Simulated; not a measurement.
# TaOF: a trial structure relaxed, part 4 of 4

Where does this trial cell of TaOF go when cell and atoms are let free?

DFT PBE, scalar-relativistic, plane waves, PAW. The steps go on from the part before.

## (7) Variant: mp_grid.grid [3, 3, 2], xc rpbe, ecutwfc left out

input.yaml reads:

```yaml
crystal:
  lattice:
    - [3.7492863598, 0.0, 0.0]
    - [0.0, 3.7492863598, 0.0]
    - [0.0, 0.0, 5.929835863]
  atoms:
    - { symbol: Ta, position: [0.5, 0.5, 0.0] }
    - { symbol: Ta, position: [0.5, 0.5, 0.5] }
    - { symbol: O, position: [0.0, 0.0, 0.75] }
    - { symbol: O, position: [0.0, 0.0, 0.25] }
    - { symbol: F, position: [0.5, 0.0, 0.5] }
    - { symbol: F, position: [0.0, 0.5, 0.0] }
kpoints:
  mp_grid: { grid: [3, 3, 2] }
hamiltonian:
  xc: rpbe
scf:
  occupations: { method: gaussian, width: 0.1 }
output:
  forces: true
  eigenvalues: true
  stress: true
relax:
  adjacent_minimum: "off"
  f_tol: 0.01
  max_steps: 80
  cell: { stress_tol: 0.05 }
```

Command:

```console
> dft run input.yaml --threads 1 --pin off --max-ram 2560MiB --backend cpu --events-out ev --progress --plain --runs-dir out
```

Log:

```text
Warning: RAYON_NUM_THREADS=1 ignored (pool sized by the plan → 1); use --threads N
The last accepted step is kept in <dir> (removed where the run ends without a failure and the disk answers)
Engine: dft, x86_64-unknown-linux-gnu
Pseudopotentials: kind: paw
Pseudopotential: Ta, paw, valence charge 13, recommended cutoff 420 eV (normal), Ta.paw
Pseudopotential: O, paw, valence charge 6, recommended cutoff 420 eV (normal), O.paw
Pseudopotential: F, paw, valence charge 7, recommended cutoff 420 eV (normal), F.paw
Functional definition: RPBE
  parameter kappa = 0.804
  parameter beta = 0.06672455060314922
  exchange = rpbe_x(kappa = kappa, mu = beta*pi^2/3)
  correlation = pbe_c(beta = beta)
Crystal: 6 atoms, lattice volume = 83.357 Å³
Basis set: ecut = 420 eV, 1611 PW (Γ), exchange–correlation on 54×54×80 points (8 copies of the dense FFT grid, shifted against one another)
Bands: 32, of which v1, the nominal top of the filled ones, is band 26 counted from 1 (25 counted from 0)
Symmetry: 16 space group operations
Space group: P42/mmc (ITA 131), of the structure as read, at distance tolerance 4.4e-5 Å
k-points: 6 of 18
Non-local potential: Ta, projectors of the file, l = 0: 3, l = 1: 2, l = 2: 2, l = 3: 1
Non-local potential: O, projectors of the file, l = 0: 2, l = 1: 2, l = 2: 1
Non-local potential: F, projectors of the file, l = 0: 2, l = 1: 2, l = 2: 1
PAW form: soft (Blöchl's): semilocal exchange-correlation on the pseudo side does not see the compensation charge
PAW frozen core: Ta, regenerated for the run's functional, and the local potential with it (the file was generated under x = pbe(κ = 0.804, μ = 0.2195149727645171), c = pbe(β = 0.06672455060314922))
PAW frozen core: O, regenerated for the run's functional, and the local potential with it (the file was generated under x = pbe(κ = 0.804, μ = 0.2195149727645171), c = pbe(β = 0.06672455060314922))
PAW frozen core: F, regenerated for the run's functional, and the local potential with it (the file was generated under x = pbe(κ = 0.804, μ = 0.2195149727645171), c = pbe(β = 0.06672455060314922))
PAW one-centre angular grid: Ta, 590 points (default); XC on 64 Gauss nodes
PAW one-centre angular grid: O, 110 points (default); XC on 64 Gauss nodes
PAW one-centre angular grid: F, 110 points (default); XC on 64 Gauss nodes
Initial density: superposition of atomic densities (neutral atoms: chi_scale 0, normalization atom), corrected by the library's trained network
Initial wavefunctions: pseudopotential atomic-orbital guess
Functional: x = rpbe, c = pbe(β = 0.06672455060314922)
SCF iter   1: F=—  HF=-22638.994606 eV  |F-HF|=—  |Δ(HF+E_count)|=         —  Δρ=1.75e-2  dr2=2.77e-1  ethr=1.77e-3  ⟨swp⟩=5.7  Hψ=760  notcnv=0
preconditioner: auto → Kerker (q_TF=auto, 2.522 Å⁻¹)  [metal: Δε(μ)=0.077 eV  Ē_g=7.496 eV  σ=0.100 eV  W_gap=0.41  n_scr=20 (ndim 8)  ℏωp=23.0 eV  f_vac=0.000  D(μ)=5.40/eV (n_scr^D=50)]
SCF iter   2: F=—  HF=-22638.946694 eV  |F-HF|=—  |Δ(HF+E_count)|=   4.79e-2  Δρ=9.50e-3  dr2=8.77e-2  ethr=5.32e-4  ⟨swp⟩=1.0  Hψ=240  notcnv=0
preconditioner: auto → Resta (q_TF=auto, 2.522 Å⁻¹)  ε∞=10.4  [insulator: Δε(μ)=0.351 eV  Ē_g=7.524 eV  σ=0.100 eV  W_gap=0.56  n_scr=20 (ndim 8)  ℏωp=23.0 eV  f_vac=0.000  D(μ)=6.48/eV (n_scr^D=74)  ε∞_Penn≈10.4]
SCF iter   3: F=—  HF=-22638.928112 eV  |F-HF|=—  |Δ(HF+E_count)|=   1.86e-2  Δρ=1.96e-3  dr2=3.65e-3  ethr=1.69e-4  ⟨swp⟩=2.3  Hψ=279  notcnv=0
SCF iter   4: F=—  HF=-22638.928004 eV  |F-HF|=—  |Δ(HF+E_count)|=   1.08e-4  Δρ=6.44e-4  dr2=3.23e-4  ethr=7.01e-6  ⟨swp⟩=3.0  Hψ=347  notcnv=0
SCF iter   5: F=—  HF=-22638.927972 eV  |F-HF|=—  |Δ(HF+E_count)|=   3.22e-5  Δρ=2.39e-4  dr2=3.53e-5  ethr=6.22e-7  ⟨swp⟩=2.0  Hψ=275  notcnv=0
SCF iter   6: F=—  HF=-22638.929319 eV  |F-HF|=—  |Δ(HF+E_count)|=   1.35e-3  Δρ=8.37e-5  dr2=3.68e-6  ethr=6.79e-8  ⟨swp⟩=2.2  Hψ=326  notcnv=0  defer=2
SCF iter   7: F=—  HF=-22638.929320 eV  |F-HF|=—  |Δ(HF+E_count)|=   1.09e-6  Δρ=2.03e-5  dr2=3.91e-7  ethr=7.07e-9  ⟨swp⟩=2.0  Hψ=264  notcnv=0  defer=2
SCF iter   8: F=-22638.929320 eV  HF=-22638.929320 eV  |F-HF|=5.62e-9  |Δ(HF+E_count)|=   1.88e-7  Δρ=6.68e-6  dr2=2.44e-8  ethr=1.92e-10  ⟨swp⟩=5.3  Hψ=667  notcnv=0
SCF 1 converged in 8 iterations: F = -22638.929320 eV  dr2 = 2.44e-8
relax step   1: F+E_penalty+E_count = -22638.92932037 eV  Δ(F+E_penalty+E_count) = +0.000e0 eV  max|allowed force component| = 8.327e-17 eV/Å  Δτ_max = 0.0000 Å  P = +4.984 GPa  Ω = 83.357 Å³  (8 SCF iters, dr2 threshold 1.00e-7 eV, accepted)
Crystal: 6 atoms, lattice volume = 88.339 Å³
Basis set: ecut = 420 eV, 1717 PW (Γ), exchange–correlation on 54×54×80 points (8 copies of the dense FFT grid, shifted against one another)
Initial density: handed on by an earlier stage of this run
Initial wavefunctions: those handed on with the density
iter 1 solved again at ethr=8.78e-4 eV; its pass at ethr=3.10e-3 eV (dr2=4.56e-1 eV) is discarded
SCF iter   1: F=—  HF=-22639.015800 eV  |F-HF|=—  |Δ(HF+E_count)|=         —  Δρ=1.72e-2  dr2=4.57e-1  ethr=8.78e-4  ⟨swp⟩=1.0  Hψ=977  notcnv=0
preconditioner: auto → Kerker (q_TF=auto, 2.498 Å⁻¹)  [metal: Δε(μ)=0.049 eV  Ē_g=7.401 eV  σ=0.100 eV  W_gap=0.27  n_scr=20 (ndim 8)  ℏωp=22.3 eV  f_vac=0.000  D(μ)=3.44/eV (n_scr^D=36)]
SCF iter   2: F=—  HF=-22638.968950 eV  |F-HF|=—  |Δ(HF+E_count)|=   4.69e-2  Δρ=8.43e-3  dr2=1.27e-1  ethr=8.78e-4  ⟨swp⟩=1.5  Hψ=195  notcnv=0
SCF iter   3: F=—  HF=-22638.949007 eV  |F-HF|=—  |Δ(HF+E_count)|=   1.99e-2  Δρ=1.95e-3  dr2=2.48e-3  ethr=2.44e-4  ⟨swp⟩=1.3  Hψ=199  notcnv=0
SCF iter   4: F=—  HF=-22638.949324 eV  |F-HF|=—  |Δ(HF+E_count)|=   3.17e-4  Δρ=6.56e-4  dr2=5.40e-4  ethr=4.78e-6  ⟨swp⟩=2.5  Hψ=320  notcnv=0
SCF iter   5: F=—  HF=-22638.951250 eV  |F-HF|=—  |Δ(HF+E_count)|=   1.93e-3  Δρ=2.35e-4  dr2=5.48e-5  ethr=1.04e-6  ⟨swp⟩=2.8  Hψ=334  notcnv=0
SCF iter   6: F=—  HF=-22638.951256 eV  |F-HF|=—  |Δ(HF+E_count)|=   6.23e-6  Δρ=7.23e-5  dr2=3.31e-6  ethr=1.05e-7  ⟨swp⟩=2.0  Hψ=287  notcnv=0
SCF iter   7: F=-22638.951259 eV  HF=-22638.951259 eV  |F-HF|=2.32e-7  |Δ(HF+E_count)|=   2.70e-6  Δρ=1.91e-5  dr2=3.53e-7  ethr=1.15e-9  ⟨swp⟩=6.5  Hψ=776  notcnv=0
SCF 2 converged in 7 iterations: F = -22638.951259 eV  dr2 = 3.53e-7
relax step   2: F+E_penalty+E_count = -22638.95125903 eV  Δ(F+E_penalty+E_count) = -2.194e-2 eV  max|allowed force component| = 2.432e-30 eV/Å  Δτ_max = 0.0000 Å  P = -1.873 GPa  Ω = 88.339 Å³  energy of the carried Pulay correction = -1.682e-2 eV  (7 SCF iters, dr2 threshold 6.00e-7 eV, accepted)
Crystal: 6 atoms, lattice volume = 87.083 Å³
Basis set: ecut = 420 eV, 1693 PW (Γ), exchange–correlation on 54×54×80 points (8 copies of the dense FFT grid, shifted against one another)
iter 1 solved again at ethr=1.76e-4 eV; its pass at ethr=3.10e-3 eV (dr2=9.16e-2 eV) is discarded
SCF iter   1: F=—  HF=-22638.988080 eV  |F-HF|=—  |Δ(HF+E_count)|=         —  Δρ=8.29e-3  dr2=9.28e-2  ethr=1.76e-4  ⟨swp⟩=1.0  Hψ=937  notcnv=0
preconditioner: auto → Kerker (q_TF=auto, 2.504 Å⁻¹)  [metal: Δε(μ)=0.010 eV  Ē_g=7.260 eV  σ=0.100 eV  W_gap=0.06  n_scr=20 (ndim 8)  ℏωp=22.5 eV  f_vac=0.000  D(μ)=6.17/eV (n_scr^D=66)]
SCF iter   2: F=—  HF=-22638.978958 eV  |F-HF|=—  |Δ(HF+E_count)|=   9.12e-3  Δρ=3.60e-3  dr2=2.09e-2  ethr=1.76e-4  ⟨swp⟩=1.0  Hψ=192  notcnv=0
SCF iter   3: F=—  HF=-22638.976044 eV  |F-HF|=—  |Δ(HF+E_count)|=   2.91e-3  Δρ=5.72e-4  dr2=3.80e-4  ethr=4.01e-5  ⟨swp⟩=1.2  Hψ=194  notcnv=0
SCF iter   4: F=—  HF=-22638.977712 eV  |F-HF|=—  |Δ(HF+E_count)|=   1.67e-3  Δρ=1.77e-4  dr2=2.54e-5  ethr=7.31e-7  ⟨swp⟩=2.2  Hψ=268  notcnv=0
SCF iter   5: F=—  HF=-22638.977719 eV  |F-HF|=—  |Δ(HF+E_count)|=   7.14e-6  Δρ=9.56e-5  dr2=4.40e-6  ethr=4.89e-8  ⟨swp⟩=2.0  Hψ=299  notcnv=0
SCF iter   6: F=-22638.977719 eV  HF=-22638.977719 eV  |F-HF|=1.17e-7  |Δ(HF+E_count)|=   1.68e-7  Δρ=1.74e-5  dr2=2.82e-7  ethr=1.15e-9  ⟨swp⟩=4.3  Hψ=820  notcnv=0
SCF 3 converged in 6 iterations: F = -22638.977719 eV  dr2 = 2.82e-7
relax step   3: F+E_penalty+E_count = -22638.97771923 eV  Δ(F+E_penalty+E_count) = -2.646e-2 eV  max|allowed force component| = 2.776e-17 eV/Å  Δτ_max = 0.0000 Å  P = -0.929 GPa  Ω = 87.083 Å³  energy of the carried Pulay correction = -1.226e-2 eV  (6 SCF iters, dr2 threshold 6.00e-7 eV, accepted)
[... 12 lines left out ...]
relax step   4: F+E_penalty+E_count = -22638.98102326 eV  Δ(F+E_penalty+E_count) = -3.304e-3 eV  max|allowed force component| = 4.163e-17 eV/Å  Δτ_max = 0.0000 Å  P = -0.198 GPa  Ω = 86.741 Å³  energy of the carried Pulay correction = -1.132e-2 eV  (6 SCF iters, dr2 threshold 6.00e-7 eV, accepted)
[... 12 lines left out ...]
relax step   5: F+E_penalty+E_count = -22638.98142598 eV  Δ(F+E_penalty+E_count) = -4.027e-4 eV  max|allowed force component| = 2.776e-17 eV/Å  Δτ_max = 0.0000 Å  P = +0.004 GPa  Ω = 86.633 Å³  energy of the carried Pulay correction = -1.100e-2 eV  (6 SCF iters, dr2 threshold 1.73e-7 eV, accepted)
[... 12 lines left out ...]
relax step   6: F+E_penalty+E_count = -22638.99674440 eV  Δ(F+E_penalty+E_count) = -1.532e-2 eV  max|allowed force component| = 2.776e-17 eV/Å  Δτ_max = 0.0000 Å  P = +0.339 GPa  Ω = 86.633 Å³  stress off target by 5.54e-1 GPa  SCF on the basis re-selected at this cell (its energy is not comparable with the rows above)  (7 SCF iters)
[... 12 lines left out ...]
relax step   7: F+E_penalty+E_count = -22638.99629646 eV  Δ(F+E_penalty+E_count) = +4.479e-4 eV  max|allowed force component| = 4.163e-17 eV/Å  Δτ_max = 0.0000 Å  P = +0.028 GPa  Ω = 86.883 Å³  energy of the carried Pulay correction = -8.546e-4 eV  (6 SCF iters, dr2 threshold 6.00e-7 eV, accepted)
[... 9 lines left out ...]
relax step   8: F+E_penalty+E_count = -22638.99694808 eV  Δ(F+E_penalty+E_count) = -6.516e-4 eV  max|allowed force component| = 3.484e-30 eV/Å  Δτ_max = 0.0000 Å  P = +0.035 GPa  Ω = 86.883 Å³  stress off target by 6.56e-2 GPa  SCF on the basis re-selected at this cell (its energy is not comparable with the rows above)  (6 SCF iters)
[... 13 lines left out ...]
relax step   9: F+E_penalty+E_count = -22638.99685083 eV  Δ(F+E_penalty+E_count) = +9.724e-5 eV  max|allowed force component| = 9.714e-17 eV/Å  Δτ_max = 0.0000 Å  P = +0.000 GPa  Ω = 86.913 Å³  energy of the carried Pulay correction = -1.028e-4 eV  (6 SCF iters, dr2 threshold 1.08e-8 eV, accepted)
iter 1 solved again at ethr=1.45e-8 eV; its pass at ethr=3.10e-3 eV (dr2=7.55e-6 eV) is discarded
SCF iter   1: F=—  HF=-22638.995676 eV  |F-HF|=—  |Δ(HF+E_count)|=         —  Δρ=7.85e-5  dr2=3.77e-7  ethr=1.45e-8  ⟨swp⟩=3.5  Hψ=1376  notcnv=0
SCF iter   2: F=—  HF=-22638.997027 eV  |F-HF|=—  |Δ(HF+E_count)|=   1.35e-3  Δρ=3.88e-5  dr2=7.61e-8  ethr=7.26e-10  ⟨swp⟩=3.0  Hψ=459  notcnv=0
SCF iter   3: F=—  HF=-22638.997035 eV  |F-HF|=—  |Δ(HF+E_count)|=   7.81e-6  Δρ=2.45e-5  dr2=2.93e-8  ethr=1.46e-10  ⟨swp⟩=1.0  Hψ=192  notcnv=0
SCF iter   4: F=—  HF=-22638.997040 eV  |F-HF|=—  |Δ(HF+E_count)|=   5.14e-6  Δρ=2.25e-6  dr2=1.35e-9  ethr=5.63e-11  ⟨swp⟩=2.8  Hψ=345  notcnv=0
SCF iter   5: F=—  HF=-22638.997040 eV  |F-HF|=—  |Δ(HF+E_count)|=   2.07e-8  Δρ=7.82e-7  dr2=2.36e-10  ethr=2.60e-12  ⟨swp⟩=2.2  Hψ=236  notcnv=0
SCF iter   6: F=-22638.997040 eV  HF=-22638.997040 eV  |F-HF|=1.09e-11  |Δ(HF+E_count)|=  4.07e-10  Δρ=2.73e-7  dr2=2.12e-11  ethr=1.00e-12  ⟨swp⟩=4.0  Hψ=642  notcnv=0
SCF 10 converged in 6 iterations: F = -22638.997040 eV  dr2 = 2.12e-11
relax step  10: F+E_penalty+E_count = -22638.99703994 eV  Δ(F+E_penalty+E_count) = -1.891e-4 eV  max|allowed force component| = 1.388e-17 eV/Å  Δτ_max = 0.0000 Å  P = +0.002 GPa  Ω = 86.913 Å³  stress off target by 2.77e-3 GPa  SCF on the basis re-selected at this cell (its energy is not comparable with the rows above)  (6 SCF iters)
basis re-selected at this cell: Δ(F+E_penalty+E_count) = -1.891e-4 eV, ΔP = +0.001 GPa vs the last step (what re-selecting the basis moved, of the pressure what is left beyond the Pulay correction that the steps carried, after the strain that the cell walked since its last selection, with what the two solves' SCF thresholds leave and, on support functions, any second-order correction that the steps lacked; it is no measure of the basis error at this ecutwfc). This SCF's stress stands 2.77e-3 GPa from its target on what of the cell is left free (relax.cell.stress_tol is 5.00e-2 GPa) and its largest allowed force component is 1.39e-17 eV/Å (relax.f_tol is 1.00e-2 eV/Å): within both
SCF converged after 6 iterations
Free energy (F): -22638.997040 eV
Harris-Foulkes:  -22638.997040 eV  (|F-HF|=1.09e-11)
Internal energy: -22638.968425 eV  (E = F + TS)
E sigma→0 (E₀):  -22638.982733 eV
Entropy (-TS):   -0.028614 eV (-4.769 meV/atom)
Fermi energy:    10.029426 eV
--- Per-component energies (eV) ---
  E_band       = -508.718646
  E_kinetic    = 1474.848160
  E_local      = -3479.953857  (includes V_loc(G=0)·N_el)
  E_nonlocal   = 265.490869
  E_hartree    = 1218.963146
  E_xc         = -735.628391
  E_vxc        = -786.768898  (∫ρ·V_xc dr)
  E_paw        = -17537.031880  (= ΣΔE_a)
  E_vpaw       = -420.270250  (= ΣTr[D̂ρ^β])
  E_aug_tail   = 0.008982  (compensation charges beyond the density's cutoff)
  E_ewald      = -3845.522381
  E_core_change = -0.143074  (= ΣΔE_core)
  E_smearing   = -0.028614  (= −TS)
  E_closure    = -0.000000  (closes the sum)
  Σ components = -22638.997040   (vs F -22638.997040, Δ=0.00e0)
--- Forces (eV/Å), atoms counted from 1 ---
  atom   1  Ta     0.00000000     0.00000000    -0.00000000
  atom   2  Ta     0.00000000     0.00000000     0.00000000
  atom   3  O      0.00000000     0.00000000    -0.00000000
  atom   4  O     -0.00000000     0.00000000     0.00000000
  atom   5  F      0.00000000     0.00000000     0.00000000
  atom   6  F      0.00000000     0.00000000    -0.00000000
  max |Σ_I F_I| component: 1.23e-26 eV/Å
--- Stress (GPa, compression-positive) ---
        0.001343      -0.000000      -0.000000
       -0.000000       0.001343       0.000000
       -0.000000       0.000000       0.002773
  P = ⅓ Tr σ = 0.0018 GPa (0.018 kbar)
--- Band table (eV; the first three rows and the last of 6) ---
  k-point 0: bands = ["-60.0644", "-60.0457", "-27.0648", "-27.0648", "-26.4576", "-26.4576", "-26.1653", "-25.7868", "-17.5649", "-17.5310", "-6.6542", "-6.5331", "1.9018", "1.9018", "2.2400", "2.2400", "2.2629", "2.4055", "6.2630", "6.5054", "7.3980", "7.3980", "8.3755", "8.3755", "8.6182", "9.3116", "10.0515", "10.1658", "10.4908", "10.4908", "10.5447", "11.7543"]
  k-point 1: bands = ["-60.0550", "-60.0550", "-27.0643", "-27.0643", "-26.4582", "-26.4582", "-25.9789", "-25.9789", "-17.5478", "-17.5478", "-6.5953", "-6.5953", "1.9126", "1.9126", "2.2239", "2.2239", "2.3131", "2.3131", "7.0056", "7.0056", "7.7660", "7.7660", "8.0672", "8.0672", "9.0524", "9.0524", "9.9588", "9.9588", "10.3497", "10.3497", "10.7814", "10.7814"]
  k-point 2: bands = ["-60.0633", "-60.0445", "-27.3803", "-27.0628", "-26.4845", "-26.4516", "-26.1599", "-25.7831", "-17.5322", "-16.3935", "-6.6632", "-6.4928", "-0.8725", "1.6505", "1.7511", "1.9378", "2.0931", "2.1903", "5.5541", "7.3600", "7.8436", "7.9363", "7.9548", "8.2353", "9.0532", "9.7038", "10.1460", "10.1786", "10.6013", "10.6266", "11.7870", "11.8898"]
  k-point 5: bands = ["-60.0528", "-60.0528", "-27.3771", "-27.3771", "-26.4785", "-26.4785", "-25.9698", "-25.9698", "-16.3790", "-16.3790", "-6.5754", "-6.5754", "-0.8550", "-0.8550", "1.4553", "1.4553", "1.6989", "1.6989", "7.1337", "7.1337", "7.4614", "7.4614", "8.6212", "8.6212", "9.5842", "9.5842", "10.8681", "10.8681", "11.0503", "11.0503", "11.7202", "11.7202"]
--- Relaxed structure (7 steps of the walk, 7 accepted, 3 SCFs on fresh bases) ---
  F+E_penalty+E_count = -22638.99703994 eV   max|allowed force component| = 1.388e-17 eV/Å   (the final SCF, on the basis selected at the relaxed cell)
  cell:  # Å, volume = 86.9131 Å³
    - [3.7706051290862246, -3.3964214708383567e-34, 0.0]
    - [-1.7434102606964948e-34, 3.7706051290862246, 0.0]
    - [0.0, 0.0, 6.113125513910553]
  atoms:
    - { symbol: Ta, position: [0.5, 0.5, -1.3126782997711921e-34] }
    - { symbol: Ta, position: [0.5, 0.5, 0.5000000000000001] }
    - { symbol: O, position: [-9.370629977500749e-35, 2.3544551722791965e-34, 0.7500000000000001] }
    - { symbol: O, position: [-1.3783052958341036e-33, 2.9973887742678406e-35, 0.25000000000000006] }
    - { symbol: F, position: [0.5, -4.709364955555027e-35, 0.5000000000000001] }
    - { symbol: F, position: [9.537268422128745e-34, 0.5, -1.3126782997711921e-34] }
```

Wall time 8.2 s (1 thread of Intel Xeon 6975P-C (Granite Rapids), shared host); peak memory 0.36 GiB.

```tsv
run	ending	energy change	pressure (GPa)	gap (eV)	force (eV/Å)	cycles	time
step 6	converged	-	0.0	0.00	0.00	-	32 s
variant	converged	not comparable	0.0	0.00	0.00	-	8.2 s
```

After a change of functional the difference of the totals has no physical meaning; the final volume goes from 83.18 to 86.91 Å³. The k-point mesh changed too. Cost: 8.2 s against 32 s.

## (8) Outcome

The summary covers parts 1 to 4. Changes of volume or cell count from the first structure of part 1.

| quantity | value |
| --- | --- |
| symmetry at the end (tolerance 0.05 Å) | space group P4_2/mmc (No. 131) |
| conventional cell | a = 3.751 Å, b = 3.751 Å, c = 5.911 Å, α = 90.00°, β = 90.00°, γ = 90.00° |
| volume | 13.86 Å³/atom |
| energy over the elements (uncorrected; H, N, O, F and Cl as molecules) | -0.17 eV/atom |
| gap on the mesh | none (metal) |

In words: The space group P4_2/mmc (No. 131) is kept, and the volume per atom grows by 20.5 % from the first guess. It lies below the elements, which doesn't yet make it stable: competing phases were not computed in this session. No finished test with a distortion of lower symmetry is shown, so the end may be a saddle point. The runs treat Ta without spin-orbit coupling. Other magnetic orders were not searched.
